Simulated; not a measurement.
**interstitial Li in Ge: molecular dynamics**

Purpose: to see whether the interstitial stays in its void or moves on. The start is relaxed first. Runs: 210 steps of 1 fs under a Nosé-Hoover thermostat at 600 K; 300 steps of 1 fs under a Langevin thermostat at 840 K. The host cell (diamond) has 16 atoms; the extra atom is the last.

All numbers below are computed with an electronic-structure code (DFT PBE, plane waves, PAW, scalar-relativistic, no spin polarisation).

## 1. The starting structure

The cell holds 17 atoms (Ge16Li): a = 8.004 Å, b = 8.004 Å, c = 8.004 Å, α = 60.00°, β = 60.00°, γ = 60.00°.

As a file:

```xyz
17
Lattice="0.0000 5.6600 5.6600 5.6600 0.0000 5.6600 5.6600 5.6600 0.0000" Properties=species:S:1:pos:R:3 pbc="T T T"
Ge    0.0000    0.0000    0.0000
Ge    1.4150    1.4150    1.4150
Ge    2.8300    2.8300    0.0000
Ge    4.2450    4.2450    1.4150
Ge    2.8300    0.0000    2.8300
Ge    4.2450    1.4150    4.2450
Ge    5.6600    2.8300    2.8300
Ge    7.0750    4.2450    4.2450
Ge    0.0000    2.8300    2.8300
Ge    1.4150    4.2450    4.2450
Ge    2.8300    5.6600    2.8300
Ge    4.2450    7.0750    4.2450
Ge    2.8300    2.8300    5.6600
Ge    4.2450    4.2450    7.0750
Ge    5.6600    5.6600    5.6600
Ge    7.0750    7.0750    7.0750
Li    2.7457    5.6214    5.6336
```

## 2. Relaxing the start

input.yaml reads:

```yaml
crystal:
  lattice:
    - [0.0, 5.66, 5.66]
    - [5.66, 0.0, 5.66]
    - [5.66, 5.66, 0.0]
  atoms:
    - { symbol: Ge, position: [0.0, 0.0, 0.0] }
    - { symbol: Ge, position: [0.125, 0.125, 0.125] }
    - { symbol: Ge, position: [0.0, 0.0, 0.5] }
    - { symbol: Ge, position: [0.125, 0.125, 0.625] }
    - { symbol: Ge, position: [0.0, 0.5, 0.0] }
    - { symbol: Ge, position: [0.125, 0.625, 0.125] }
    - { symbol: Ge, position: [0.0, 0.5, 0.5] }
    - { symbol: Ge, position: [0.125, 0.625, 0.625] }
    - { symbol: Ge, position: [0.5, 0.0, 0.0] }
    - { symbol: Ge, position: [0.625, 0.125, 0.125] }
    - { symbol: Ge, position: [0.5, 0.0, 0.5] }
    - { symbol: Ge, position: [0.625, 0.125, 0.625] }
    - { symbol: Ge, position: [0.5, 0.5, 0.0] }
    - { symbol: Ge, position: [0.625, 0.625, 0.125] }
    - { symbol: Ge, position: [0.5, 0.5, 0.5] }
    - { symbol: Ge, position: [0.625, 0.625, 0.625] }
    - { symbol: Li, position: [0.7517008, 0.2436393, 0.2414707] }
basis:
  ecutwfc: 420.0
kpoints:
  mp_grid: { grid: [2, 2, 2] }
hamiltonian:
  xc: pbe
scf:
  occupations: { method: fermi_dirac, width: 0.1 }
  lower_state_search: "off"
relax:
  f_tol: 0.08
  max_steps: 25
  adjacent_minimum: "off"
```

Command:

```sh
dft run input.yaml --threads 2 --pin off --max-ram 5120MiB --backend cpu --events-out ev --progress --plain --runs-dir out
```

Standard output:

```text
Warning: RAYON_NUM_THREADS=2 ignored (pool sized by the plan → 2); use --threads N
Engine: dft, x86_64-unknown-linux-gnu
Pseudopotentials: kind: paw
Pseudopotential: Ge, paw, valence charge 14, recommended cutoff 420 eV (normal), Ge.paw
Pseudopotential: Li, paw, valence charge 3, recommended cutoff 420 eV (normal), Li.paw
Functional definition: PBE
  parameter kappa = 0.804
  parameter beta = 0.06672455060314922
  exchange = pbe_x(kappa = kappa, mu = beta*pi^2/3)
  correlation = pbe_c(beta = beta)
Crystal: 17 atoms, lattice volume = 362.643 Å³
Basis set: ecut = 420 eV, 7119 PW (Γ), exchange–correlation on 108×108×108 points (8 copies of the dense FFT grid, shifted against one another)
Bands: 137, of which v1, the nominal top of the filled ones, is band 114 counted from 1 (113 counted from 0)
Symmetry: 1 space group operations
Space group: P1 (ITA 1), of the structure as read, at distance tolerance 7.1e-5 Å
k-points: 8
Non-local potential: Ge, projectors of the file, l = 0: 2, l = 1: 2, l = 2: 3, l = 3: 1
Non-local potential: Li, projectors of the file, l = 0: 3, l = 1: 2, l = 2: 1
PAW form: soft (Blöchl's): semilocal exchange-correlation on the pseudo side does not see the compensation charge
PAW one-centre angular grid: Ge, 590 points (default); XC on 64 Gauss nodes
PAW one-centre angular grid: Li, 110 points (default); XC on 64 Gauss nodes
Initial density: superposition of atomic densities (neutral atoms: chi_scale 0, normalization atom), corrected by the library's trained network
Initial wavefunctions: pseudopotential atomic-orbital guess
Functional: x = pbe(κ = 0.804, μ = 0.2195149727645171), c = pbe(β = 0.06672455060314922)
SCF iter   1: F=—  HF=-68922.019317 eV  |F-HF|=—  |Δ(HF+E_count)|=         —  Δρ=1.83e-3  dr2=3.56e-2  ethr=1.77e-3  ⟨swp⟩=5.5  Hψ=3806  notcnv=0  defer=7
preconditioner: auto → LDOS  [insulator: Δε(μ)=0.345 eV  Ē_g=22.506 eV  σ=0.100 eV  W_gap=0.65  n_scr=112 (ndim 8)  ℏωp=29.2 eV  f_vac=0.068  D(μ)=3.62/eV (n_scr^D=14)  ε∞_Penn≈2.7  β→1.0]
SCF iter   2: F=—  HF=-68922.012390 eV  |F-HF|=—  |Δ(HF+E_count)|=   6.93e-3  Δρ=2.01e-3  dr2=2.17e-2  ethr=1.57e-5  ⟨swp⟩=2.0  Hψ=2244  notcnv=0  defer=26
SCF iter   3: F=—  HF=-68922.002316 eV  |F-HF|=—  |Δ(HF+E_count)|=   1.01e-2  Δρ=2.58e-4  dr2=6.76e-4  ethr=9.54e-6  ⟨swp⟩=2.0  Hψ=1940  notcnv=0  defer=26
SCF iter   4: F=—  HF=-68922.002213 eV  |F-HF|=—  |Δ(HF+E_count)|=   1.02e-4  Δρ=8.21e-5  dr2=5.63e-5  ethr=2.98e-7  ⟨swp⟩=2.0  Hψ=1932  notcnv=0  defer=26
iter 5 did not close the SCF: its close was put off for the readings that it lacked (scf_convergence_deferred on its scf_iter line)
SCF iter   5: F=-68922.002194 eV  HF=-68922.002201 eV  |F-HF|=7.09e-6  |Δ(HF+E_count)|=   1.23e-5  Δρ=3.29e-5  dr2=9.85e-6  ethr=2.48e-8  ⟨swp⟩=2.0  Hψ=1943  notcnv=0  defer=26
SCF iter   6: F=-68922.002200 eV  HF=-68922.002200 eV  |F-HF|=1.17e-7  |Δ(HF+E_count)|=   1.26e-6  Δρ=7.38e-6  dr2=1.98e-7  ethr=4.34e-9  ⟨swp⟩=1.0  Hψ=2999  notcnv=0
SCF 1 converged in 6 iterations: F = -68922.002200 eV  dr2 = 1.98e-7
relax step   1: F+E_penalty+E_count = -68922.00220000 eV  Δ(F+E_penalty+E_count) = +0.000e0 eV  max|allowed force component| = 5.329e-1 eV/Å  Δτ_max = 0.0000 Å  (6 SCF iters, dr2 threshold 1.00e-4 eV, accepted)
Initial density: handed on by an earlier stage of this run
Initial wavefunctions: those handed on with the density
iter 1 solved again at ethr=1.29e-5 eV; its pass at ethr=3.10e-3 eV (dr2=2.92e-2 eV) is discarded
SCF iter   1: F=—  HF=-68922.097853 eV  |F-HF|=—  |Δ(HF+E_count)|=         —  Δρ=2.80e-3  dr2=2.92e-2  ethr=1.29e-5  ⟨swp⟩=2.0  Hψ=3186  notcnv=0  defer=82
preconditioner: auto → LDOS  [insulator: Δε(μ)=0.356 eV  Ē_g=22.466 eV  σ=0.100 eV  W_gap=0.60  n_scr=112 (ndim 8)  ℏωp=29.2 eV  f_vac=0.072  D(μ)=3.61/eV (n_scr^D=14)  ε∞_Penn≈2.7  β→1.0]
SCF iter   2: F=—  HF=-68922.098767 eV  |F-HF|=—  |Δ(HF+E_count)|=   9.14e-4  Δρ=1.25e-3  dr2=2.32e-2  ethr=1.29e-5  ⟨swp⟩=2.0  Hψ=1961  notcnv=0  defer=82
SCF iter   3: F=—  HF=-68922.093381 eV  |F-HF|=—  |Δ(HF+E_count)|=   5.39e-3  Δρ=3.16e-4  dr2=9.83e-4  ethr=1.02e-5  ⟨swp⟩=2.9  Hψ=1853  notcnv=0  defer=82
SCF iter   4: F=—  HF=-68922.093126 eV  |F-HF|=—  |Δ(HF+E_count)|=   2.55e-4  Δρ=6.81e-5  dr2=2.50e-5  ethr=4.33e-7  ⟨swp⟩=2.8  Hψ=1881  notcnv=0  defer=82
SCF iter   5: F=-68922.093123 eV  HF=-68922.093123 eV  |F-HF|=4.89e-7  |Δ(HF+E_count)|=   3.52e-6  Δρ=1.55e-5  dr2=7.32e-7  ethr=7.82e-9  ⟨swp⟩=4.0  Hψ=3178  notcnv=0
SCF 2 converged in 5 iterations: F = -68922.093123 eV  dr2 = 7.32e-7
relax step   2: F+E_penalty+E_count = -68922.09312326 eV  Δ(F+E_penalty+E_count) = -9.092e-2 eV  max|allowed force component| = 1.091e-1 eV/Å  Δτ_max = 0.0490 Å  (5 SCF iters, dr2 threshold 1.78e-5 eV, accepted)
SCF iter   1: F=—  HF=-68922.099532 eV  |F-HF|=—  |Δ(HF+E_count)|=         —  Δρ=6.90e-4  dr2=2.90e-3  ethr=1.25e-5  ⟨swp⟩=3.2  Hψ=1825  notcnv=0  defer=70
preconditioner: auto → LDOS  [insulator: Δε(μ)=0.356 eV  Ē_g=22.461 eV  σ=0.100 eV  W_gap=0.61  n_scr=112 (ndim 8)  ℏωp=29.2 eV  f_vac=0.072  D(μ)=3.61/eV (n_scr^D=14)  ε∞_Penn≈2.7  β→1.0]
SCF iter   2: F=—  HF=-68922.099366 eV  |F-HF|=—  |Δ(HF+E_count)|=   1.66e-4  Δρ=3.83e-4  dr2=1.78e-3  ethr=1.28e-6  ⟨swp⟩=2.0  Hψ=2180  notcnv=0  defer=70
SCF iter   3: F=—  HF=-68922.098890 eV  |F-HF|=—  |Δ(HF+E_count)|=   4.77e-4  Δρ=8.43e-5  dr2=7.74e-5  ethr=7.84e-7  ⟨swp⟩=2.0  Hψ=1945  notcnv=0  defer=70
SCF iter   4: F=—  HF=-68922.098789 eV  |F-HF|=—  |Δ(HF+E_count)|=   1.01e-4  Δρ=1.95e-5  dr2=1.40e-6  ethr=3.41e-8  ⟨swp⟩=3.0  Hψ=1939  notcnv=0  defer=70
SCF iter   5: F=-68922.098789 eV  HF=-68922.098789 eV  |F-HF|=3.68e-8  |Δ(HF+E_count)|=   1.77e-8  Δρ=5.24e-6  dr2=7.18e-8  ethr=4.41e-11  ⟨swp⟩=2.8  Hψ=4380  notcnv=0
SCF 3 converged in 5 iterations: F = -68922.098789 eV  dr2 = 7.18e-8
relax step   3: F+E_penalty+E_count = -68922.09878903 eV  Δ(F+E_penalty+E_count) = -5.666e-3 eV  max|allowed force component| = 2.783e-2 eV/Å  Δτ_max = 0.0298 Å  (5 SCF iters, accepted)
SCF converged after 5 iterations
Free energy (F): -68922.098789 eV
Harris-Foulkes:  -68922.098789 eV  (|F-HF|=3.68e-8)
Internal energy: -68921.969857 eV  (E = F + TS)
E sigma→0 (E₀):  -68922.034323 eV
Entropy (-TS):   -0.128932 eV (-7.584 meV/atom)
Fermi energy:    9.027515 eV
--- Per-component energies (eV) ---
  E_band       = -2391.567797
  E_kinetic    = 1819.747134
  E_local      = -39420.401131  (includes V_loc(G=0)·N_el)
  E_nonlocal   = 6666.200828
  E_hartree    = 17309.755282
  E_xc         = -1225.977791
  E_vxc        = -1055.693642  (∫ρ·V_xc dr)
  E_paw        = -32339.499743  (= ΣΔE_a)
  E_vpaw       = -5020.937885  (= ΣTr[D̂ρ^β])
  E_aug_tail   = 0.005731  (compensation charges beyond the density's cutoff)
  E_ewald      = -21731.800166
  E_smearing   = -0.128932  (= −TS)
  E_closure    = -0.000000  (closes the sum)
  Σ components = -68922.098789   (vs F -68922.098789, Δ=0.00e0)
--- Forces (eV/Å), atoms counted from 1 ---
  atom   1  Ge     0.01190688    -0.00784201    -0.00803085
  atom   2  Ge    -0.01507238    -0.01276240    -0.01041238
  atom   3  Ge    -0.00276598     0.01342487     0.00778115
  atom   4  Ge    -0.00770424     0.01270814    -0.00950469
  atom   5  Ge    -0.00169423     0.00692270     0.01136192
  atom   6  Ge    -0.00818651    -0.00967368     0.01284059
  atom   7  Ge    -0.00421575    -0.00204548    -0.00153892
  atom   8  Ge     0.00792009     0.00620999     0.00586520
  atom   9  Ge    -0.00062694    -0.00031036    -0.00022644
  atom  10  Ge    -0.00161068     0.00929135     0.01195973
  atom  11  Ge    -0.01247664    -0.01388381     0.00051437
  atom  12  Ge    -0.00628152     0.00246953    -0.01690628
  atom  13  Ge    -0.01142306     0.00271710    -0.01302402
  atom  14  Ge    -0.00951803    -0.01627767     0.00157166
  atom  15  Ge     0.02165501     0.00081663     0.00275052
  atom  16  Ge     0.01220241    -0.00696157    -0.00727432
  atom  17  Li     0.02782851     0.01516528     0.01224760
  max |Σ_I F_I| component: 6.31e-5 eV/Å
--- Relaxed structure (3 steps of the walk, 3 accepted, 0 SCFs on fresh bases) ---
  F+E_penalty+E_count = -68922.09878903 eV   max|allowed force component| = 2.783e-2 eV/Å
  atoms:
    - { symbol: Ge, position: [0.0023003725311942355, -0.0025997626137409515, -0.0025881869089054927] }
    - { symbol: Ge, position: [0.13137547261986338, 0.12277339053145385, 0.12271455189154407] }
    - { symbol: Ge, position: [0.0023965788717971908, -0.002098564749562419, 0.5016983964941861] }
    - { symbol: Ge, position: [0.12399153447134384, 0.127869836273398, 0.6237970038714371] }
    - { symbol: Ge, position: [0.0023657288431120638, 0.5018276969879886, -0.002145096513557515] }
    - { symbol: Ge, position: [0.12394984026243758, 0.623790925920978, 0.12796177082416288] }
    - { symbol: Ge, position: [-7.994992701404469e-5, 0.5002319943238884, 0.5003234789686386] }
    - { symbol: Ge, position: [0.12442717497203915, 0.6242247811993195, 0.6241806166196546] }
    - { symbol: Ge, position: [0.5003712537254562, -0.0010613349717838727, -0.0014669983009248377] }
    - { symbol: Ge, position: [0.62234114814736, 0.12221193926910584, 0.12216903334403412] }
    - { symbol: Ge, position: [0.4976260493234622, -0.002372955186462883, 0.5017463219949642] }
    - { symbol: Ge, position: [0.6235247609901986, 0.12330211995644524, 0.6294338063055168] }
    - { symbol: Ge, position: [0.4975755901181149, 0.5018672787081562, -0.002413057686135256] }
    - { symbol: Ge, position: [0.6234046583580148, 0.6298611196106259, 0.12312097535894673] }
    - { symbol: Ge, position: [0.4981140275410528, 0.5019210750345411, 0.5017589632976862] }
    - { symbol: Ge, position: [0.627558407833298, 0.6239789866437454, 0.6239421687446194] }
    - { symbol: Li, position: [0.7504581513182688, 0.247910773061904, 0.2472369516941315] }
```

It took 22 s on 2 threads of Intel Xeon 6975P-C (Granite Rapids), shared host; peak memory 1.1 GiB.

The steps of the relaxation:

| step | energy from step 1 (eV/cell) | largest force component (eV/Å) |
| --- | --- | --- |
| 1 | 0.0000 | 0.5329 |
| 2 | -0.0909 | 0.1091 |
| 3 | -0.0966 | 0.0278 |

Step 1 is the start.

The atom that moved most is Li17, by 0.06 Å.

## 3. Run 1

210 steps of 1 fs under a Nosé-Hoover thermostat at 600 K, from the relaxed start.

input.yaml reads:

```yaml
crystal:
  lattice:
    - [0.0, 5.66, 5.66]
    - [5.66, 0.0, 5.66]
    - [5.66, 5.66, 0.0]
  atoms:
    - { symbol: Ge, position: [0.00230037, -0.00259976, -0.00258819] }
    - { symbol: Ge, position: [0.13137547, 0.12277339, 0.12271455] }
    - { symbol: Ge, position: [0.00239658, -0.00209856, 0.5016984] }
    - { symbol: Ge, position: [0.12399153, 0.12786984, 0.623797] }
    - { symbol: Ge, position: [0.00236573, 0.5018277, -0.0021451] }
    - { symbol: Ge, position: [0.12394984, 0.62379093, 0.12796177] }
    - { symbol: Ge, position: [-7.995e-05, 0.50023199, 0.50032348] }
    - { symbol: Ge, position: [0.12442717, 0.62422478, 0.62418062] }
    - { symbol: Ge, position: [0.50037125, -0.00106133, -0.001467] }
    - { symbol: Ge, position: [0.62234115, 0.12221194, 0.12216903] }
    - { symbol: Ge, position: [0.49762605, -0.00237296, 0.50174632] }
    - { symbol: Ge, position: [0.62352476, 0.12330212, 0.62943381] }
    - { symbol: Ge, position: [0.49757559, 0.50186728, -0.00241306] }
    - { symbol: Ge, position: [0.62340466, 0.62986112, 0.12312098] }
    - { symbol: Ge, position: [0.49811403, 0.50192108, 0.50175896] }
    - { symbol: Ge, position: [0.62755841, 0.62397899, 0.62394217] }
    - { symbol: Li, position: [0.75045815, 0.24791077, 0.24723695] }
basis:
  ecutwfc: 420.0
kpoints:
  mp_grid: { grid: [2, 2, 2] }
hamiltonian:
  xc: pbe
scf:
  occupations: { method: fermi_dirac, width: 0.1 }
  lower_state_search: "off"
md:
  timestep: 1
  n_steps: 210
  ensemble: nvt_nose_hoover
  temperature: 600.0
  initial_velocities: maxwell_boltzmann
  seed: 682895
  nose_hoover: { tau: 100.0, chain_length: 3 }
```

Command:

```sh
dft run input.yaml --threads 2 --pin off --max-ram 5120MiB --backend cpu --events-out ev --progress --plain --runs-dir out
```

Standard output, shortened:

```text
Warning: md: disabling space-group detection — thermal motion breaks the input geometry's symmetry, so no spatial operation reduces the k-mesh or symmetrises the density; time reversal is kept, so that k and −k are solved as one point where they differ and the mesh holds both, and exact [...]
Warning: RAYON_NUM_THREADS=2 ignored (pool sized by the plan → 2); use --threads N
[...]
Pseudopotentials: kind: paw
Pseudopotential: Ge, paw, valence charge 14, recommended cutoff 420 eV (normal), Ge.paw
Pseudopotential: Li, paw, valence charge 3, recommended cutoff 420 eV (normal), Li.paw
[...]
md step    22: t =    22.00 fs  T =   265.1 K  F+E_penalty+E_count = -68921.40148604 eV  E_kin = 0.548231 eV  conserved = -68920.85749644 eV  (3 SCF iters)
[...]
md step    33: t =    33.00 fs  T =   145.7 K  F+E_penalty+E_count = -68921.14756299 eV  E_kin = 0.301434 eV  conserved = -68920.85741381 eV  (3 SCF iters)
[...]
md step    42: t =    42.00 fs  T =   183.4 K  F+E_penalty+E_count = -68921.21596153 eV  E_kin = 0.379218 eV  conserved = -68920.85751972 eV  (2 SCF iters)
md step    43: t =    43.00 fs  T =   193.2 K  F+E_penalty+E_count = -68921.23469050 eV  E_kin = 0.399496 eV  conserved = -68920.85753562 eV  (3 SCF iters)
```

(Part 1 of 3 ends here.)
